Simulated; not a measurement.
# A Ge vacancy in chalcopyrite CdGeP2, 63 atoms, charge −4

Aim: the barrier for an atom's jump, from a relaxed start and a climbing-image band; single points by other levels frame it (PBEsol and HSE06).

All numbers are computed with an electronic-structure code (PAW, plane waves).

### 1 The starting cell

63 atoms (16 Cd, 15 Ge, 32 P); a = 11.427 Å, b = 11.427 Å, c = 10.838 Å, α = 90.00°, β = 90.00°, γ = 90.01°. All atoms were shaken off their sites by about 0.02 Å along each axis; atoms next to an added one may be pushed further to make room. Defect site 1: (0.500, 0.500, 0.500).

Steps to follow: (2) PBEsol relaxation at the single k point (¼, ¼, ¼), on 1 × NVIDIA GB200 with 8 threads of Arm Neoverse-V2; (3) HSE06 single point at the single k point (¼, ¼, ¼), on 1 × NVIDIA GB200 with 8 threads of Arm Neoverse-V2; (4) PBEsol band at the single k point (¼, ¼, ¼), on 1 × NVIDIA GB200 with 8 threads of Arm Neoverse-V2; (5) HSE06 single point at the single k point (¼, ¼, ¼), on 1 × NVIDIA GB200 with 8 threads of Arm Neoverse-V2.

### 2 PBEsol relaxation in the fixed cell

File in.yaml:

```yaml
crystal:
  lattice:
    - [11.426898, -0.000724, -0.000256]
    - [-0.000724, 11.426898, -0.000256]
    - [-0.000241, -0.000241, 10.837873]
  atoms:
    - { symbol: Cd, position: [0.998201, 0.999620, 0.998449] }
    - { symbol: Cd, position: [0.999238, 0.497366, 0.000761] }
    - { symbol: Cd, position: [0.501921, 0.996892, 0.001087] }
    - { symbol: Cd, position: [0.503498, 0.495745, 0.999723] }
    - { symbol: Cd, position: [0.000312, 0.250914, 0.251541] }
    - { symbol: Cd, position: [0.002023, 0.748452, 0.249056] }
    - { symbol: Cd, position: [0.498687, 0.248844, 0.253084] }
    - { symbol: Cd, position: [0.502141, 0.753370, 0.252181] }
    - { symbol: Cd, position: [0.249806, 0.000739, 0.749807] }
    - { symbol: Cd, position: [0.251223, 0.500297, 0.749525] }
    - { symbol: Cd, position: [0.752674, 0.997338, 0.747843] }
    - { symbol: Cd, position: [0.749510, 0.499443, 0.748521] }
    - { symbol: Cd, position: [0.251446, 0.247465, 0.501921] }
    - { symbol: Cd, position: [0.250732, 0.750017, 0.503414] }
    - { symbol: Cd, position: [0.751275, 0.247839, 0.500365] }
    - { symbol: Cd, position: [0.747181, 0.748784, 0.497856] }
    - { symbol: Ge, position: [0.000938, 0.999463, 0.497930] }
    - { symbol: Ge, position: [0.998322, 0.501942, 0.498458] }
    - { symbol: Ge, position: [0.501173, 0.001984, 0.500241] }
    - { symbol: Ge, position: [0.250155, 0.999666, 0.249009] }
    - { symbol: Ge, position: [0.250925, 0.497160, 0.248350] }
    - { symbol: Ge, position: [0.751962, 0.999507, 0.250239] }
    - { symbol: Ge, position: [0.750720, 0.501333, 0.250979] }
    - { symbol: Ge, position: [0.248329, 0.251758, 0.003231] }
    - { symbol: Ge, position: [0.250598, 0.750460, 0.001894] }
    - { symbol: Ge, position: [0.754115, 0.251722, 0.000971] }
    - { symbol: Ge, position: [0.748841, 0.750330, 0.001694] }
    - { symbol: Ge, position: [0.997778, 0.253542, 0.750766] }
    - { symbol: Ge, position: [0.998653, 0.748026, 0.754836] }
    - { symbol: Ge, position: [0.498236, 0.250399, 0.749077] }
    - { symbol: Ge, position: [0.500141, 0.751910, 0.747634] }
    - { symbol: P, position: [0.139529, 0.122964, 0.123747] }
    - { symbol: P, position: [0.140439, 0.623050, 0.124066] }
    - { symbol: P, position: [0.641883, 0.127241, 0.122807] }
    - { symbol: P, position: [0.637346, 0.625945, 0.125272] }
    - { symbol: P, position: [0.108258, 0.123910, 0.626536] }
    - { symbol: P, position: [0.110027, 0.625429, 0.625790] }
    - { symbol: P, position: [0.608211, 0.123826, 0.628427] }
    - { symbol: P, position: [0.611903, 0.626959, 0.625039] }
    - { symbol: P, position: [0.360140, 0.376432, 0.124097] }
    - { symbol: P, position: [0.360831, 0.873939, 0.124205] }
    - { symbol: P, position: [0.861218, 0.373397, 0.123089] }
    - { symbol: P, position: [0.858902, 0.875386, 0.126639] }
    - { symbol: P, position: [0.373549, 0.110014, 0.375918] }
    - { symbol: P, position: [0.375816, 0.610742, 0.372991] }
    - { symbol: P, position: [0.876217, 0.108354, 0.371870] }
    - { symbol: P, position: [0.875777, 0.610349, 0.375416] }
    - { symbol: P, position: [0.125244, 0.392797, 0.378584] }
    - { symbol: P, position: [0.124021, 0.894465, 0.373857] }
    - { symbol: P, position: [0.623021, 0.388515, 0.373357] }
    - { symbol: P, position: [0.625562, 0.888943, 0.373840] }
    - { symbol: P, position: [0.123135, 0.359433, 0.871757] }
    - { symbol: P, position: [0.127142, 0.858372, 0.874062] }
    - { symbol: P, position: [0.623494, 0.362719, 0.876532] }
    - { symbol: P, position: [0.625688, 0.859131, 0.871001] }
    - { symbol: P, position: [0.388124, 0.375791, 0.624392] }
    - { symbol: P, position: [0.387552, 0.876402, 0.623294] }
    - { symbol: P, position: [0.889695, 0.373912, 0.625245] }
    - { symbol: P, position: [0.890618, 0.871909, 0.624748] }
    - { symbol: P, position: [0.376776, 0.140059, 0.878110] }
    - { symbol: P, position: [0.373870, 0.639323, 0.876799] }
    - { symbol: P, position: [0.873171, 0.139023, 0.878050] }
    - { symbol: P, position: [0.875761, 0.638531, 0.874878] }
  symmetry: { detect: false }
kpoints:
  mp_grid: { grid: [1, 1, 1], shift: [0.25, 0.25, 0.25] }
hamiltonian:
  xc: pbesol
total_charge: -4
scf:
  occupations: { method: fermi_dirac, width: 0.01 }
relax:
  f_tol: 0.03
  max_steps: 80
  escape_saddle: false
  adjacent_minimum: "off"
output:
  forces: true
  eigenvalues: true
  populations: true
  charged_corrections: { epsilon: 13 }
```

Command:

```sh
$ dft run in.yaml --threads 8 --pin off --max-ram 118750MiB --runs-dir r --events-out ev --progress --plain --backend cuda --devices 0, --max-vram 170GiB
```

Only the run's report was kept, not its log:

```tsv
item	value
plane waves	27593
k points	1
bands	417
electrons	694
SCF iterations of the last step	7
free energy (eV)	-218399.4824
E at zero smearing (eV)	-218399.4824
Fermi energy (eV)	8.536
largest force (eV/Å)	0.036 on atom 21
monopole term (eV)	2.237
```

Run time: 4.6 s. Hardware: 1 × NVIDIA GB200 with 8 threads of Arm Neoverse-V2, shared host; peak host memory 2 GiB.

Step by step:

```tsv
accepted step	energy change (eV)	largest force component (eV/Å)	SCF cycles
1	0.000	1.709	8
2	-1.518	0.689	6
3	-2.006	0.165	6
4	-2.084	0.080	7
5	-2.091	0.028	7
```

Largest shifts, less the median shift:

```tsv
atom	shift (Å)	dx	dy	dz
P39	0.508	-0.349	-0.252	-0.269
P50	0.404	-0.047	0.347	0.202
P56	0.375	0.334	0.128	-0.115
P45	0.373	0.118	-0.255	0.246
Cd7	0.290	0.146	0.206	0.143
Cd8	0.263	-0.119	-0.203	0.118
Cd13	0.251	0.108	0.185	0.131
Cd12	0.245	-0.185	0.096	-0.129
```

Distances from the vacant site:

```tsv
atom	before (Å)	after (Å)	own shift (Å)
P39	2.361	1.864	0.509
P45	2.347	2.000	0.371
P56	2.338	2.019	0.376
P50	2.342	2.020	0.403
Cd7	3.924	3.680	0.288
Cd12	3.922	3.698	0.247
Cd8	3.949	3.723	0.263
Cd10	3.924	3.751	0.210
```

Top filled level 7.976 eV, lowest empty level 9.096 eV: 1.12 eV apart at the single k point (¼, ¼, ¼). This point lies off Γ, so the spacing can exceed the gap by much.

### 3 Single point with HSE06

File in.yaml:

```yaml
crystal:
  lattice:
    - [11.426898, -0.000724, -0.000256]
    - [-0.000724, 11.426898, -0.000256]
    - [-0.000241, -0.000241, 10.837873]
  atoms:
    - { symbol: Cd, position: [0.000528, 0.000350, 0.001445] }
    - { symbol: Cd, position: [0.000692, 0.500685, 0.992238] }
    - { symbol: Cd, position: [0.501485, 0.998027, 0.009198] }
    - { symbol: Cd, position: [0.499768, 0.499396, 0.001165] }
    - { symbol: Cd, position: [0.000923, 0.251456, 0.254563] }
    - { symbol: Cd, position: [0.001805, 0.750395, 0.252353] }
    - { symbol: Cd, position: [0.511394, 0.266864, 0.266035] }
    - { symbol: Cd, position: [0.491704, 0.735598, 0.262885] }
    - { symbol: Cd, position: [0.251546, 0.000820, 0.749593] }
    - { symbol: Cd, position: [0.263713, 0.490208, 0.740031] }
    - { symbol: Cd, position: [0.748810, 0.997262, 0.748966] }
    - { symbol: Cd, position: [0.733242, 0.507819, 0.736403] }
    - { symbol: Cd, position: [0.260837, 0.263691, 0.513769] }
    - { symbol: Cd, position: [0.257493, 0.741718, 0.491923] }
    - { symbol: Cd, position: [0.738714, 0.259719, 0.490566] }
    - { symbol: Cd, position: [0.737370, 0.736755, 0.510169] }
    - { symbol: Ge, position: [0.000100, 0.000394, 0.500566] }
    - { symbol: Ge, position: [0.000017, 0.500097, 0.499089] }
    - { symbol: Ge, position: [0.500355, 0.000272, 0.499713] }
    - { symbol: Ge, position: [0.253746, 0.002479, 0.252636] }
    - { symbol: Ge, position: [0.254351, 0.514473, 0.257433] }
    - { symbol: Ge, position: [0.748512, 0.999958, 0.250959] }
    - { symbol: Ge, position: [0.750483, 0.491115, 0.252394] }
    - { symbol: Ge, position: [0.253108, 0.251758, 0.003361] }
    - { symbol: Ge, position: [0.250553, 0.749126, 0.997355] }
    - { symbol: Ge, position: [0.750232, 0.250985, 0.997850] }
    - { symbol: Ge, position: [0.748441, 0.749005, 0.998667] }
    - { symbol: Ge, position: [0.999961, 0.252178, 0.747608] }
    - { symbol: Ge, position: [0.999259, 0.748037, 0.746686] }
    - { symbol: Ge, position: [0.489866, 0.250692, 0.746813] }
    - { symbol: Ge, position: [0.509390, 0.742202, 0.739258] }
    - { symbol: P, position: [0.140375, 0.125365, 0.127134] }
    - { symbol: P, position: [0.136703, 0.625510, 0.120390] }
    - { symbol: P, position: [0.639257, 0.129584, 0.129456] }
    - { symbol: P, position: [0.642492, 0.623108, 0.127406] }
    - { symbol: P, position: [0.111608, 0.127341, 0.622232] }
    - { symbol: P, position: [0.112649, 0.621982, 0.625434] }
    - { symbol: P, position: [0.609168, 0.124965, 0.625613] }
    - { symbol: P, position: [0.581278, 0.604928, 0.600027] }
    - { symbol: P, position: [0.358842, 0.377197, 0.131677] }
    - { symbol: P, position: [0.359857, 0.870090, 0.129222] }
    - { symbol: P, position: [0.865102, 0.373386, 0.119790] }
    - { symbol: P, position: [0.859183, 0.874007, 0.124975] }
    - { symbol: P, position: [0.376636, 0.115904, 0.376793] }
    - { symbol: P, position: [0.386074, 0.588463, 0.395485] }
    - { symbol: P, position: [0.871830, 0.110786, 0.377558] }
    - { symbol: P, position: [0.874279, 0.610089, 0.373758] }
    - { symbol: P, position: [0.127930, 0.391888, 0.375557] }
    - { symbol: P, position: [0.127452, 0.891121, 0.376830] }
    - { symbol: P, position: [0.618899, 0.418907, 0.391786] }
    - { symbol: P, position: [0.623388, 0.886606, 0.374424] }
    - { symbol: P, position: [0.128602, 0.359297, 0.871558] }
    - { symbol: P, position: [0.122951, 0.859714, 0.872311] }
    - { symbol: P, position: [0.622472, 0.356844, 0.871214] }
    - { symbol: P, position: [0.621407, 0.859618, 0.875839] }
    - { symbol: P, position: [0.417266, 0.387005, 0.613565] }
    - { symbol: P, position: [0.390340, 0.873950, 0.624816] }
    - { symbol: P, position: [0.885945, 0.375910, 0.624085] }
    - { symbol: P, position: [0.886868, 0.870384, 0.619695] }
    - { symbol: P, position: [0.375223, 0.135276, 0.882044] }
    - { symbol: P, position: [0.376198, 0.640610, 0.871189] }
    - { symbol: P, position: [0.875261, 0.138796, 0.872784] }
    - { symbol: P, position: [0.869741, 0.637423, 0.868520] }
  symmetry: { detect: false }
kpoints:
  mp_grid: { grid: [1, 1, 1], shift: [0.25, 0.25, 0.25] }
hamiltonian:
  xc: hse06
total_charge: -4
scf:
  occupations: { method: fermi_dirac, width: 0.01 }
output:
  forces: true
  eigenvalues: true
  populations: true
  charged_corrections: { epsilon: 13 }
  eigenstates: { kpoints: [[0.25, 0.25, 0.25]], e_range: [-6.0, 6.0], localisation: true }
```

Command:

```sh
$ dft run in.yaml --threads 8 --pin off --max-ram 118750MiB --runs-dir r --events-out ev --progress --plain --backend cuda --devices 0, --max-vram 170GiB
```

Only the run's report was kept, not its log:

```tsv
item	value
plane waves	27593
k points	1
bands	417
electrons	694
SCF iterations	25
outer exchange loops	2
free energy (eV)	-220737.8590
E at zero smearing (eV)	-220737.8590
Fermi energy (eV)	8.678
largest force (eV/Å)	0.422 on atom 39
monopole term (eV)	2.237
```

Wall time 28 s (1 × NVIDIA GB200 with 8 threads of Arm Neoverse-V2, shared host); peak host memory 4.6 GiB.

Top filled level 7.748 eV, lowest empty level 9.607 eV: 1.86 eV apart at the single k point (¼, ¼, ¼). This point lies off Γ, so the spacing can exceed the gap by much.

Frontier states and how far they spread:

```tsv
level (eV)	spin	filling	atoms sharing it	main element	its share	largest atom
-0.34	both	2.00	18.7	P	0.72	P39 (0.14)
-0.04	both	2.00	12.9	P	0.73	P50 (0.20)
0.00	both	2.00	15.6	P	0.73	P56 (0.17)
1.86	both	0.00	55.6	P	0.55	–
2.08	both	0.00	51.6	P	0.55	–
2.11	both	0.00	50.2	P	0.53	–
2.13	both	0.00	48.6	P	0.55	–
2.17	both	0.00	45.3	P	0.58	–
```

The largest force by HSE06 is 0.42 eV/Å, on P39: the geometry is not this level's minimum.

[end of part 1 of 2]
